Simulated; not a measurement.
# LaP: the structure under pressure, part 4 of 4

Aim: for LaP, follow the structure under pressure.

DFT PBEsol, scalar-relativistic, plane waves, PAW.

### 5 Relaxing cell and atoms: 10 GPa

It takes the final geometry of step 4.

The input, input.yaml:

```yaml
crystal:
  lattice:
    - [3.5765422014, 0.0, 0.0]
    - [0.0, 3.5765422014, 0.0]
    - [0.0, 0.0, 3.0824082246]
  atoms:
    - { symbol: La, position: [0.0, 0.0, 0.0] }
    - { symbol: P, position: [0.5, 0.5, 0.5] }
scf:
  occupations: { method: gaussian, width: 0.05 }
output:
  forces: true
  stress: true
  eigenvalues: true
  write_density: true
  write_potential: true
  elf: true
  volumetric_format: npy
kpoints:
  mp_grid: { grid: [12, 12, 14] }
hamiltonian:
  xc: pbesol
relax:
  f_tol: 0.005
  max_steps: 60
  cell: { stress_tol: 0.03, p_target: 10.0 }
```

Command:

```sh
> dft run input.yaml --threads 4 --pin off --max-ram 10240MiB --backend cpu --events-out ev --progress --plain --runs-dir out
```

The program printed:

```text
Warning: RAYON_NUM_THREADS=4 ignored (pool sized by the plan → 4); use --threads N
Engine: dft, x86_64-unknown-linux-gnu
Pseudopotentials: kind: paw
Pseudopotential: La, paw, valence charge 11, recommended cutoff 420 eV (normal), La.paw
Pseudopotential: P, paw, valence charge 5, recommended cutoff 420 eV (normal), P.paw
Functional definition: PBEsol
  exchange = pbesol_x
  correlation = pbesol_c
Crystal: 2 atoms, lattice volume = 39.429 Å³
Basis set: ecut = 420 eV, 767 PW (Γ), exchange–correlation on 48×48×48 points (8 copies of the dense FFT grid, shifted against one another)
Bands: 12, of which v1, the nominal top of the filled ones, is band 8 counted from 1 (7 counted from 0)
Symmetry: 16 space group operations
Space group: P4/mmm (ITA 123), of the structure as read, at distance tolerance 3.4e-5 Å
k-points: 224 of 2016
Non-local potential: La, projectors of the file, l = 0: 3, l = 1: 2, l = 2: 2, l = 3: 3
Non-local potential: P, projectors of the file, l = 0: 2, l = 1: 2, l = 2: 2
PAW form: soft (Blöchl's): semilocal exchange-correlation on the pseudo side does not see the compensation charge
PAW frozen core: La, regenerated for the run's functional, and the local potential with it (the file was generated under x = pbe(κ = 0.804, μ = 0.2195149727645171), c = pbe(β = 0.06672455060314922))
PAW frozen core: P, regenerated for the run's functional, and the local potential with it (the file was generated under x = pbe(κ = 0.804, μ = 0.2195149727645171), c = pbe(β = 0.06672455060314922))
PAW one-centre angular grid: La, 590 points (default); XC on 64 Gauss nodes
PAW one-centre angular grid: P, 110 points (default); XC on 64 Gauss nodes
Initial density: superposition of atomic densities (neutral atoms: chi_scale 0, normalization atom), corrected by the library's trained network
Initial wavefunctions: pseudopotential atomic-orbital guess
Functional: x = pbesol(κ = 0.804, μ = 0.12345679012345678), c = pbesol(β = 0.046)
SCF iter   1: F=—  HF=-6903.502503 eV  |F-HF|=—  |Δ(HF+E_count)|=         —  Δρ=5.50e-3  dr2=1.07e-2  ethr=1.77e-3  ⟨swp⟩=4.6  Hψ=14573  notcnv=0
preconditioner: auto → none  [metal: Δε(μ)=0.030 eV  Ē_g=11.275 eV  σ=0.050 eV  W_gap=0.33  n_scr=6 (ndim 8)  ℏωp=22.1 eV  f_vac=0.000  D(μ)=0.65/eV (n_scr^D=0)  sad-step TF]
SCF iter   2: F=—  HF=-6903.500460 eV  |F-HF|=—  |Δ(HF+E_count)|=   2.04e-3  Δρ=2.86e-3  dr2=2.52e-3  ethr=6.71e-5  ⟨swp⟩=2.0  Hψ=7123  notcnv=0  defer=4
SCF iter   3: F=—  HF=-6903.500420 eV  |F-HF|=—  |Δ(HF+E_count)|=   3.97e-5  Δρ=1.04e-3  dr2=8.54e-4  ethr=1.57e-5  ⟨swp⟩=2.7  Hψ=4316  notcnv=0  defer=4
SCF iter   4: F=—  HF=-6903.500216 eV  |F-HF|=—  |Δ(HF+E_count)|=   2.04e-4  Δρ=1.48e-4  dr2=6.89e-6  ethr=5.34e-6  ⟨swp⟩=2.0  Hψ=4475  notcnv=0  defer=4
SCF iter   5: F=—  HF=-6903.500237 eV  |F-HF|=—  |Δ(HF+E_count)|=   2.09e-5  Δρ=2.62e-5  dr2=2.33e-7  ethr=4.31e-8  ⟨swp⟩=2.3  Hψ=4110  notcnv=0  defer=4
SCF iter   6: F=-6903.500237 eV  HF=-6903.500237 eV  |F-HF|=1.92e-9  |Δ(HF+E_count)|=   1.26e-8  Δρ=7.47e-6  dr2=9.37e-9  ethr=6.25e-10  ⟨swp⟩=9.2  Hψ=19565  notcnv=0
SCF 1 converged in 6 iterations: F = -6903.500237 eV  dr2 = 9.37e-9
relax step   1: F+E_penalty+E_count = -6903.50023714 eV  Δ(F+E_penalty+E_count) = +0.000e0 eV  max|allowed force component| = 1.775e-29 eV/Å  Δτ_max = 0.0000 Å  P = +15.014 GPa  Ω = 39.429 Å³  (6 SCF iters, dr2 threshold 1.00e-7 eV, accepted)
Crystal: 2 atoms, lattice volume = 43.882 Å³
Basis set: ecut = 420 eV, 867 PW (Γ), exchange–correlation on 48×48×48 points (8 copies of the dense FFT grid, shifted against one another)
Initial density: handed on by an earlier stage of this run
Initial wavefunctions: those handed on with the density
iter 1 solved again at ethr=2.92e-5 eV; its pass at ethr=3.10e-3 eV (dr2=4.66e-3 eV) is discarded
SCF iter   1: F=—  HF=-6903.732739 eV  |F-HF|=—  |Δ(HF+E_count)|=         —  Δρ=3.06e-3  dr2=4.77e-3  ethr=2.92e-5  ⟨swp⟩=1.9  Hψ=27594  notcnv=0
preconditioner: auto → none  [metal: Δε(μ)=0.007 eV  Ē_g=11.058 eV  σ=0.050 eV  W_gap=0.08  n_scr=6 (ndim 8)  ℏωp=21.0 eV  f_vac=0.000  D(μ)=0.76/eV (n_scr^D=4)]
SCF iter   2: F=—  HF=-6903.730868 eV  |F-HF|=—  |Δ(HF+E_count)|=   1.87e-3  Δρ=1.20e-3  dr2=5.68e-4  ethr=2.92e-5  ⟨swp⟩=2.1  Hψ=4043  notcnv=0
SCF iter   3: F=—  HF=-6903.730700 eV  |F-HF|=—  |Δ(HF+E_count)|=   1.69e-4  Δρ=6.36e-4  dr2=3.31e-4  ethr=3.55e-6  ⟨swp⟩=2.6  Hψ=4642  notcnv=0
SCF iter   4: F=—  HF=-6903.730597 eV  |F-HF|=—  |Δ(HF+E_count)|=   1.03e-4  Δρ=2.34e-4  dr2=2.34e-5  ethr=2.07e-6  ⟨swp⟩=2.1  Hψ=4431  notcnv=0
SCF iter   5: F=—  HF=-6903.730674 eV  |F-HF|=—  |Δ(HF+E_count)|=   7.75e-5  Δρ=4.14e-5  dr2=5.02e-7  ethr=1.46e-7  ⟨swp⟩=2.2  Hψ=3735  notcnv=0
SCF iter   6: F=-6903.730674 eV  HF=-6903.730674 eV  |F-HF|=2.39e-9  |Δ(HF+E_count)|=   1.71e-8  Δρ=4.20e-6  dr2=4.53e-9  ethr=1.25e-9  ⟨swp⟩=10.8  Hψ=22482  notcnv=0
SCF 2 converged in 6 iterations: F = -6903.730674 eV  dr2 = 4.53e-9
  Residual-converged pass: ⟨swp⟩=1.0  Hψ=3585  notcnv=0  max |occ|·‖R‖ = 7.1e-9 eV (tolerance 1.0e-8 eV)  dr2=4.53e-9  dr2_onsite=2.87e-10  max |Δocc| = 3.1e-10
relax step   2: F+E_penalty+E_count = -6903.73067404 eV  Δ(F+E_penalty+E_count) = -2.304e-1 eV  max|allowed force component| = 7.494e-30 eV/Å  Δτ_max = 0.0000 Å  P = +2.664 GPa  Ω = 43.882 Å³  energy of the carried Pulay correction = -4.199e-4 eV  (6 SCF iters, dr2 threshold 2.00e-7 eV, rejected (line search))
Crystal: 2 atoms, lattice volume = 41.111 Å³
Basis set: ecut = 420 eV, 771 PW (Γ), exchange–correlation on 48×48×48 points (8 copies of the dense FFT grid, shifted against one another)
iter 1 solved again at ethr=6.64e-6 eV; its pass at ethr=3.10e-3 eV (dr2=1.06e-3 eV) is discarded
SCF iter   1: F=—  HF=-6903.629375 eV  |F-HF|=—  |Δ(HF+E_count)|=         —  Δρ=1.61e-3  dr2=8.92e-4  ethr=6.64e-6  ⟨swp⟩=2.3  Hψ=27536  notcnv=0
preconditioner: auto → none  [metal: Δε(μ)=0.007 eV  Ē_g=11.219 eV  σ=0.050 eV  W_gap=0.08  n_scr=6 (ndim 8)  ℏωp=21.7 eV  f_vac=0.000  D(μ)=0.59/eV (n_scr^D=0)]
SCF iter   2: F=—  HF=-6903.629033 eV  |F-HF|=—  |Δ(HF+E_count)|=   3.42e-4  Δρ=6.99e-4  dr2=1.89e-4  ethr=5.57e-6  ⟨swp⟩=2.8  Hψ=4871  notcnv=0
SCF iter   3: F=—  HF=-6903.628973 eV  |F-HF|=—  |Δ(HF+E_count)|=   5.95e-5  Δρ=4.52e-4  dr2=1.25e-4  ethr=1.18e-6  ⟨swp⟩=2.1  Hψ=4561  notcnv=0
SCF iter   4: F=—  HF=-6903.628938 eV  |F-HF|=—  |Δ(HF+E_count)|=   3.58e-5  Δρ=6.70e-5  dr2=8.80e-7  ethr=7.83e-7  ⟨swp⟩=2.1  Hψ=3492  notcnv=0
SCF iter   5: F=—  HF=-6903.628975 eV  |F-HF|=—  |Δ(HF+E_count)|=   3.71e-5  Δρ=8.79e-6  dr2=2.36e-8  ethr=5.50e-9  ⟨swp⟩=2.1  Hψ=4417  notcnv=0
SCF iter   6: F=—  HF=-6903.628975 eV  |F-HF|=—  |Δ(HF+E_count)|=   1.28e-9  Δρ=1.82e-6  dr2=1.05e-9  ethr=1.47e-10  ⟨swp⟩=2.0  Hψ=3567  notcnv=0
SCF iter   7: F=—  HF=-6903.628975 eV  |F-HF|=—  |Δ(HF+E_count)|=  1.45e-10  Δρ=4.81e-7  dr2=6.33e-11  ethr=6.58e-12  ⟨swp⟩=2.5  Hψ=4413  notcnv=0
SCF iter   8: F=-6903.628975 eV  HF=-6903.628975 eV  |F-HF|=9.09e-13  |Δ(HF+E_count)|=  1.82e-11  Δρ=4.03e-8  dr2=8.19e-13  ethr=1.00e-12  ⟨swp⟩=6.2  Hψ=12414  notcnv=0
the search or the solves at the SCF's close seem to have found levels that the self-consistency loop had missed (the run counts 1). By its estimate they hold under 1e-12 electrons; where the run keeps them, the occupations were computed again with them
SCF 3 converged in 8 iterations: F = -6903.628975 eV  dr2 = 8.19e-13
relax step   3: F+E_penalty+E_count = -6903.62897473 eV  Δ(F+E_penalty+E_count) = -1.287e-1 eV  max|allowed force component| = 1.346e-29 eV/Å  Δτ_max = 0.0000 Å  P = +9.697 GPa  Ω = 41.111 Å³  energy of the carried Pulay correction = -1.625e-4 eV  (8 SCF iters, accepted)
Crystal: 2 atoms, lattice volume = 41.015 Å³
iter 1 solved again at ethr=2.95e-8 eV; its pass at ethr=3.10e-3 eV (dr2=4.72e-6 eV) is discarded
SCF iter   1: F=—  HF=-6903.623042 eV  |F-HF|=—  |Δ(HF+E_count)|=         —  Δρ=8.40e-5  dr2=4.39e-6  ethr=2.95e-8  ⟨swp⟩=2.0  Hψ=25167  notcnv=0
preconditioner: auto → none  [metal: Δε(μ)=0.019 eV  Ē_g=11.211 eV  σ=0.050 eV  W_gap=0.21  n_scr=6 (ndim 8)  ℏωp=21.7 eV  f_vac=0.000  D(μ)=0.59/eV (n_scr^D=0)]
SCF iter   2: F=—  HF=-6903.623077 eV  |F-HF|=—  |Δ(HF+E_count)|=   3.45e-5  Δρ=4.65e-5  dr2=1.74e-6  ethr=2.74e-8  ⟨swp⟩=2.5  Hψ=4165  notcnv=0
SCF iter   3: F=-6903.623076 eV  HF=-6903.623076 eV  |F-HF|=8.43e-8  |Δ(HF+E_count)|=   4.68e-7  Δρ=2.22e-5  dr2=1.45e-7  ethr=1.25e-9  ⟨swp⟩=7.5  Hψ=17713  notcnv=0
SCF 4 converged in 3 iterations: F = -6903.623076 eV  dr2 = 1.45e-7
relax step   4: F+E_penalty+E_count = -6903.62307618 eV  Δ(F+E_penalty+E_count) = +5.899e-3 eV  max|allowed force component| = 3.155e-30 eV/Å  Δτ_max = 0.0000 Å  P = +9.988 GPa  Ω = 41.015 Å³  energy of the carried Pulay correction = -1.532e-4 eV  (3 SCF iters, dr2 threshold 2.00e-7 eV, accepted)
Basis set: ecut = 420 eV, 771 PW (Γ), exchange–correlation on 50×50×48 points (8 copies of the dense FFT grid, shifted against one another)
Initial wavefunctions: pseudopotential atomic-orbital guess (no wavefunctions were taken with the density)
iter 1 solved again at ethr=4.49e-8 eV; its pass at ethr=3.10e-3 eV (dr2=7.19e-6 eV) is discarded
SCF iter   1: F=—  HF=-6903.623272 eV  |F-HF|=—  |Δ(HF+E_count)|=         —  Δρ=3.44e-5  dr2=1.85e-7  ethr=4.49e-8  ⟨swp⟩=3.2  Hψ=22652  notcnv=0
preconditioner: auto → none  [metal: Δε(μ)=0.019 eV  Ē_g=11.211 eV  σ=0.050 eV  W_gap=0.20  n_scr=6 (ndim 8)  ℏωp=21.7 eV  f_vac=0.000  D(μ)=0.59/eV (n_scr^D=0)]
SCF iter   2: F=—  HF=-6903.623272 eV  |F-HF|=—  |Δ(HF+E_count)|=   2.77e-7  Δρ=1.70e-5  dr2=5.01e-8  ethr=1.16e-9  ⟨swp⟩=2.0  Hψ=4490  notcnv=0
SCF iter   3: F=—  HF=-6903.623272 eV  |F-HF|=—  |Δ(HF+E_count)|=   1.81e-8  Δρ=9.58e-6  dr2=3.25e-8  ethr=3.13e-10  ⟨swp⟩=2.7  Hψ=4287  notcnv=0
SCF iter   4: F=—  HF=-6903.623272 eV  |F-HF|=—  |Δ(HF+E_count)|=  3.34e-10  Δρ=6.19e-7  dr2=9.48e-11  ethr=2.03e-10  ⟨swp⟩=2.0  Hψ=3414  notcnv=0
SCF iter   5: F=-6903.623272 eV  HF=-6903.623272 eV  |F-HF|=3.64e-12  |Δ(HF+E_count)|=  5.09e-11  Δρ=1.30e-7  dr2=5.08e-12  ethr=1.00e-12  ⟨swp⟩=4.9  Hψ=13995  notcnv=0
SCF 5 converged in 5 iterations: F = -6903.623272 eV  dr2 = 5.08e-12
relax step   5: F+E_penalty+E_count = -6903.62327245 eV  Δ(F+E_penalty+E_count) = -1.963e-4 eV  max|allowed force component| = 1.972e-31 eV/Å  Δτ_max = 0.0000 Å  P = +9.999 GPa  Ω = 41.015 Å³  stress off target by 5.17e-3 GPa  SCF on the basis re-selected at this cell (its energy is not comparable with the rows above)  (5 SCF iters)
basis re-selected at this cell: Δ(F+E_penalty+E_count) = -1.963e-4 eV, ΔP = +0.011 GPa vs the last step (what re-selecting the basis moved, of the pressure what is left beyond the Pulay correction that the steps carried, after the strain that the cell walked since its last selection, with what the two solves' SCF thresholds leave and, on support functions, any second-order correction that the steps lacked; it is no measure of the basis error at this ecutwfc). The dense FFT grid was sized anew with the basis: this SCF ran on 25×25×24 points, the steps before it on 24×24×24, so part of this shift can come from that change (see relax.cell in the input reference). This SCF's stress stands 5.17e-3 GPa from its target on what of the cell is left free (relax.cell.stress_tol is 3.00e-2 GPa) and its largest allowed force component is 1.97e-31 eV/Å (relax.f_tol is 5.00e-3 eV/Å): within both
SCF converged after 5 iterations
Free energy (F): -6903.623272 eV
Harris-Foulkes:  -6903.623272 eV  (|F-HF|=3.64e-12)
Internal energy: -6903.622538 eV  (E = F + TS)
E sigma→0 (E₀):  -6903.622905 eV
Entropy (-TS):   -0.000735 eV (-0.367 meV/atom)
Fermi energy:    13.894282 eV
--- Per-component energies (eV) ---
  E_band       = 27.459220
  E_kinetic    = 269.554420
  E_local      = -256.089193  (includes V_loc(G=0)·N_el)
  E_nonlocal   = 132.763707
  E_hartree    = 83.781952
  E_xc         = -202.871404
  E_vxc        = -212.616324  (∫ρ·V_xc dr)
  E_paw        = -5884.004357  (= ΣΔE_a)
  E_vpaw       = -73.717284  (= ΣTr[D̂ρ^β])
  E_aug_tail   = 0.000003  (compensation charges beyond the density's cutoff)
  E_ewald      = -1046.973272
  E_core_change = 0.215606  (= ΣΔE_core)
  E_smearing   = -0.000735  (= −TS)
  E_closure    = -0.000000  (closes the sum)
  Σ components = -6903.623272   (vs F -6903.623272, Δ=0.00e0)
--- Forces (eV/Å), atoms counted from 1 ---
  atom   1  La    -0.00000000     0.00000000     0.00000000
  atom   2  P     -0.00000000    -0.00000000     0.00000000
  max |Σ_I F_I| component: 1.18e-30 eV/Å
--- Stress (GPa, compression-positive) ---
       10.000434       0.000000       0.000000
        0.000000      10.000434       0.000000
        0.000000       0.000000       9.994835
  P = ⅓ Tr σ = 9.9986 GPa (99.986 kbar)
--- Band table (eV; the first three rows and the last of 224) ---
  k-point 0: bands = ["-18.5683", "-1.9014", "-1.9014", "-0.9001", "2.8027", "12.1706", "12.5518", "13.4335", "13.4335", "15.0507", "16.2478", "16.2478"]
  k-point 1: bands = ["-18.5474", "-1.8802", "-1.8802", "-1.1242", "2.9310", "12.2303", "12.7132", "13.3845", "13.3845", "14.8058", "16.2392", "16.2392"]
  k-point 2: bands = ["-18.4879", "-1.8201", "-1.8201", "-1.6855", "3.2552", "12.4077", "12.7334", "13.2287", "13.2287", "14.6397", "16.2224", "16.2224"]
  k-point 223: bands = ["-17.9036", "-3.4995", "-2.3385", "-2.3385", "5.4219", "8.7317", "8.9159", "8.9159", "16.3663", "16.5783", "16.5783", "16.7806"]
--- Relaxed structure (4 steps of the walk, 3 accepted, 1 SCFs on fresh bases) ---
  F+E_penalty+E_count = -6903.62327245 eV   max|allowed force component| = 1.972e-31 eV/Å   (the final SCF, on the basis selected at the relaxed cell)
  cell:  # Å, volume = 41.0149 Å³
    - [3.6157754345538002, 0.0, 0.0]
    - [0.0, 3.6157754345538002, 0.0]
    - [0.0, 0.0, 3.1371720890055363]
  atoms:
    - { symbol: La, position: [-1.8405398269949267e-37, -3.339265114690795e-36, 0.0] }
    - { symbol: P, position: [0.5, 0.5, 0.5] }
```

Wall time 5.9 s (4 threads of Intel Xeon 6975P-C (Granite Rapids), shared host); peak memory 0.48 GiB.

Relaxation path:

```
step  energy from step 1 (eV/cell)  largest force component (eV/Å)  pressure (GPa)  volume (Å³)
   1                        0.0000                          0.0000           15.01        39.43
   2                       -0.2304                          0.0000            2.66        43.88
   3                       -0.1287                          0.0000            9.70        41.11
   4                       -0.1228                          0.0000            9.99        41.01
   5                       -0.1230                          0.0000           10.00        41.01
```

Step 1 is the start. Step 5 repeats the geometry before it on a plane-wave basis chosen anew for that cell, so its energy need not be comparable with the rows above. Step 2 was tried and not accepted.

«Before» is this run's own start.

|  | before | after | change |
| --- | --- | --- | --- |
| a (Å) | 3.577 | 3.616 | +1.1 % |
| b (Å) | 3.577 | 3.616 | +1.1 % |
| c (Å) | 3.082 | 3.137 | +1.8 % |
| volume (Å³/atom) | 19.71 | 20.51 | +4.0 % |
| shortest distance (Å) | 2.962 | 3.000 | +1.3 % |
| space group (0.01 Å) | P4/mmm | P4/mmm | same |

Forces and stress were held to the start's 16 operations: a distortion of lower symmetry was not tested.

### 6 The runs side by side

What follows sums up all 4 parts.

```
step  volume (Å³/atom)  pressure (GPa)  energy above the lowest (meV/atom)  gap on the mesh (eV)   time
   2             17.96            30.0                               301.7                  0.00  7.4 s
   3             18.80            22.0                               166.2                  0.00  6.5 s
   4             19.71            15.0                                61.5                  0.00  6.7 s
   5             20.51            10.0                                 0.0                  0.00  5.9 s
```

**Reading.** From 10 to 30 GPa the volume falls by 12.4 %; both ends are metals on the mesh. The space group stays P4/mmm, which the runs' symmetry holds. Spin-orbit coupling is left out for La.
